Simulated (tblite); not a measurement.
# GFN2-xTB run of Sb2H3F (SMILES [F][SbH][SbH2])

Aim: the energy change on altering one bond length of Sb2H3F at GFN2-xTB, from 2 runs. 

The results are computed with tblite 0.8.0.

15 further runs of the same task are left out: 15 set aside as unsound or not needed.

**1. The structure to begin with**

Sb2H3F: 6 atoms, total charge 0, spin state singlet. As SMILES, `[F][SbH][SbH2]`. Geometry: optimised at GFN2-xTB. This is one conformer, not always the lowest.

Bond lengths: F1–Sb2 2.025 Å, Sb2–Sb3 2.780 Å, Sb2–H4 1.703 Å, Sb3–H5 1.704 Å, Sb3–H6 1.701 Å. Angles: F1–Sb2–Sb3 93.0°, F1–Sb2–H4 87.2°, Sb3–Sb2–H4 88.3°, Sb2–Sb3–H5 86.0°, Sb2–Sb3–H6 89.1°, H5–Sb3–H6 86.7°.

**2. Vibrational wavenumbers at GFN2-xTB**

Contents of molecule.xyz:

```xyz
6

F     -0.145794    -1.796774     1.730679
Sb    -0.463718    -1.261325    -0.196181
Sb     0.348069     1.360395     0.244091
H      1.165706    -1.662558    -0.489197
H      0.374758     1.511112    -1.453233
H     -1.279021     1.849150     0.163840
```

Contents of script.py:

```python
import json
import numpy as np
from tblite.interface import Calculator
from tblite.interface import symbols_to_numbers
from ase.data import atomic_masses

symbols = list(map(str, np.loadtxt("molecule.xyz", skiprows=2, usecols=0, dtype=str, ndmin=1)))
numbers = np.array(symbols_to_numbers(symbols))
positions = np.loadtxt("molecule.xyz", skiprows=2, usecols=(1, 2, 3), ndmin=2) / 0.5291772

calc = Calculator("GFN2-xTB", numbers, positions, charge=0, uhf=0)
calc.set("verbosity", 0)
calc.set("accuracy", 0.01)
sp = calc.singlepoint()
h = 0.005  # bohr
n = positions.size
H, D = np.zeros((n, n)), np.zeros((n, 3))
for a in range(n):
    g, d = [], []
    for sign in (1, -1):
        x = positions.ravel().copy()
        x[a] += sign * h
        calc.update(x.reshape(-1, 3))
        y = calc.singlepoint()
        g.append(y.get('gradient').ravel())
        d.append(y.get('dipole'))
    H[a], D[a] = (g[0] - g[1]) / (2 * h), (d[0] - d[1]) / (2 * h)
mass = np.repeat(atomic_masses[numbers], 3)
H = (H + H.T) / 2 / np.sqrt(np.outer(mass, mass))
# project out translations and rotations
com = positions - atomic_masses[numbers] @ positions / atomic_masses[numbers].sum()
T = [np.tile(v, len(numbers)) for v in np.eye(3)] + [np.cross(com, v).ravel() for v in np.eye(3)]
U, sv, _ = np.linalg.svd((np.array(T) * np.sqrt(mass)).T)
Q = U[:, (sv > 1e-3 * sv.max()).sum():]
w, V = np.linalg.eigh(Q.T @ H @ Q)
freq = np.sign(w) * np.sqrt(np.abs(w)) * 5140.487
inten = (((Q @ V).T / np.sqrt(mass)) @ D) ** 2
inten = inten.sum(axis=1) * 974.88
print(f"E = {sp.get('energy'):.8f} Eh, max gradient {np.abs(sp.get('gradient')).max():.2e} Eh/bohr")
print("mode   frequency/cm^-1   IR/(km/mol)")
for i, (v, s) in enumerate(zip(freq, inten), 1):
    print(f"{i:4d} {v:14.2f} {s:14.3f}")
zpe = freq[freq > 0].sum() / 2 / 219474.63
print(f"imaginary modes: {(freq < -10).sum()}, zero-point energy {zpe:.6f} Eh = {zpe * 627.5095:.4f} kcal/mol")
out = {k: np.asarray(sp.get(k)).tolist() for k in ("energy", "gradient", "charges", "dipole", "orbital-energies", "orbital-occupations")}
out.update(symbols=symbols, positions=(positions * 0.529177210903).tolist(), frequencies=freq.tolist(), intensities=inten.tolist(), zpe=zpe)
json.dump(out, open("results.json", "w"))
```

Started as:

```sh
python script.py
```

Standard output:

```text
E = -10.74425317 Eh, max gradient 1.90e-05 Eh/bohr
mode   frequency/cm^-1   IR/(km/mol)
   1          87.21         13.051
   2          96.53         10.940
   3         190.14          1.132
   4         395.54         98.110
   5         439.73         63.446
   6         498.44         57.349
   7         551.73         42.311
   8         578.24          0.890
   9         842.69        200.092
  10        1508.07        673.130
  11        1558.31        261.719
  12        1595.43       1559.402
imaginary modes: 0, zero-point energy 0.019005 Eh = 11.9256 kcal/mol
```

Run time: 0.33 s. Hardware: 1 thread of Intel Xeon at 2.70GHz, shared host.

**3. The distorted shape: energy and gradient at GFN2-xTB**

Contents of start.xyz:

```xyz
6

F      0.666340    -2.040623     1.770680
Sb     0.350010    -1.506523    -0.157300
Sb     1.160730     1.115077     0.285110
H      1.980190    -1.907413    -0.449800
H      1.186860     1.263267    -1.412920
H     -1.278580     1.850500     0.164780
```

Contents of calc.py:

```python
import json
import numpy as np
from tblite.interface import Calculator
from tblite.interface import symbols_to_numbers

symbols = list(map(str, np.loadtxt("start.xyz", skiprows=2, usecols=0, dtype=str, ndmin=1)))
numbers = np.array(symbols_to_numbers(symbols))
positions = np.loadtxt("start.xyz", skiprows=2, usecols=(1, 2, 3), ndmin=2) / 0.52917721

xtb = Calculator("GFN2-xTB", numbers, positions, charge=0, uhf=0)
xtb.set("accuracy", 0.1)
xtb.add("spin-polarization", 1.0)
res = xtb.singlepoint()

print(f"total energy: {res.get('energy') * 2625.4996:.8f} kJ/mol")
eps = np.atleast_2d(res.get("orbital-energies")) * 27.211386
occ = np.atleast_2d(res.get("orbital-occupations"))
filled = occ.sum(axis=0) if eps.shape[0] == 1 else occ[0]
homo = np.nonzero(filled > 0.5)[0].max()
print(f"HOMO {eps[0, homo]:.4f} eV")
if homo + 1 < eps.shape[1]:
    print(f"LUMO {eps[0, homo + 1]:.4f} eV, gap {eps[0, homo + 1] - eps[0, homo]:.4f} eV")
mu = res.get("dipole") * 2.541746
print(f"Dipole moment: {np.linalg.norm(mu):.4f} D, components " + " ".join(f"{c:.4f}" for c in mu))
q = res.get("charges")
g = res.get("gradient")
print("atom     charge      dE/dx        dE/dy        dE/dz   (Eh/bohr)")
for i, s in enumerate(symbols):
    print(f"{s:<2}{i + 1:<3} {q[i]:9.4f} {g[i, 0]:12.7f} {g[i, 1]:12.7f} {g[i, 2]:12.7f}")
print(f"gradient norm {np.linalg.norm(g):.6f} Eh/bohr")
out = {k: np.asarray(res.get(k)).tolist() for k in ("energy", "gradient", "charges", "dipole", "orbital-energies", "orbital-occupations")}
out.update(symbols=symbols, positions=(positions * 0.529177210903).tolist())
json.dump(out, open("results.json", "w"))
```

Started as:

```sh
python calc.py
```

Standard output:

```text
------------------------------------------------------------
  cycle        total energy    energy error   density error
------------------------------------------------------------
      1     -10.49517207383  -1.0503139E+01   4.1197578E-01
      2     -10.67879707880  -1.8362500E-01   2.3709964E-01
      3     -10.67849919233   2.9788647E-04   1.8909890E-01
      4     -10.68761989490  -9.1207026E-03   1.5550557E-01
      5     -10.67839729539   9.2225995E-03   1.1907190E-01
      6     -10.69810892886  -1.9711633E-02   2.4117424E-02
      7     -10.69983934631  -1.7304174E-03   1.3990545E-02
      8     -10.69991919032  -7.9844008E-05   4.8774064E-03
      9     -10.69995950521  -4.0314893E-05   1.7901798E-03
     10     -10.69996175952  -2.2543123E-06   9.5115941E-04
     11     -10.69996228767  -5.2814923E-07   3.9908991E-04
     12     -10.69996280160  -5.1392502E-07   7.4548482E-05
     13     -10.69996281507  -1.3476013E-08   1.9016646E-05
     14     -10.69996281544  -3.7196202E-10   4.9474273E-06
     15     -10.69996281548  -3.4726000E-11   1.2973770E-06
------------------------------------------------------------

 total:                                   0.006 sec
total energy: -28092.74809206 kJ/mol
HOMO -10.2120 eV
LUMO -8.5172 eV, gap 1.6948 eV
Dipole moment: 3.6105 D, components 2.3928 0.0416 -2.7034
atom     charge      dE/dx        dE/dy        dE/dz   (Eh/bohr)
F 1     -0.3524   -0.0006941   -0.0000671    0.0008091
Sb2      0.3945    0.0035910    0.0009923   -0.0002949
Sb3      0.3531    0.0336212   -0.0120402   -0.0015724
H 4     -0.0786   -0.0018456    0.0003402   -0.0001673
H 5     -0.0841   -0.0003122   -0.0000753    0.0027129
H 6     -0.2325   -0.0343603    0.0108501   -0.0014875
gradient norm 0.051034 Eh/bohr
```

Run time: 0.16 s. Hardware: 1 thread of Intel Xeon at 2.70GHz, shared host.

**4. Summary of results**

Level: GFN2-xTB.

```
                                                          quantity         value
                                         first shape: total energy  -10.74425 Eh
                                        first shape: dipole moment        2.90 D
                                          first shape: HOMO energy      -9.90 eV
                                          first shape: LUMO energy      -6.85 eV
                                        first shape: HOMO–LUMO gap       3.06 eV
                             first shape: largest force on an atom    0.001 eV/Å
                           first shape: lowest harmonic wavenumber       87 cm⁻¹
                          first shape: highest harmonic wavenumber     1595 cm⁻¹
                                    first shape: zero-point energy   49.9 kJ/mol
                                     distorted shape: total energy  -10.69996 Eh
                                    distorted shape: dipole moment        3.61 D
                                      distorted shape: HOMO energy     -10.21 eV
                                      distorted shape: LUMO energy      -8.52 eV
                                    distorted shape: HOMO–LUMO gap       1.69 eV
                         distorted shape: largest force on an atom    1.854 eV/Å
energy change with the Sb3–H6 bond stretched from 1.701 to 2.551 Å      1.205 eV
```

**Reading.** With the Sb3–H6 bond stretched from 1.701 to 2.551 Å the energy rises by 1.21 eV (28 kcal/mol). All 12 modes (first shape) are real, so the shape is a minimum at this level.
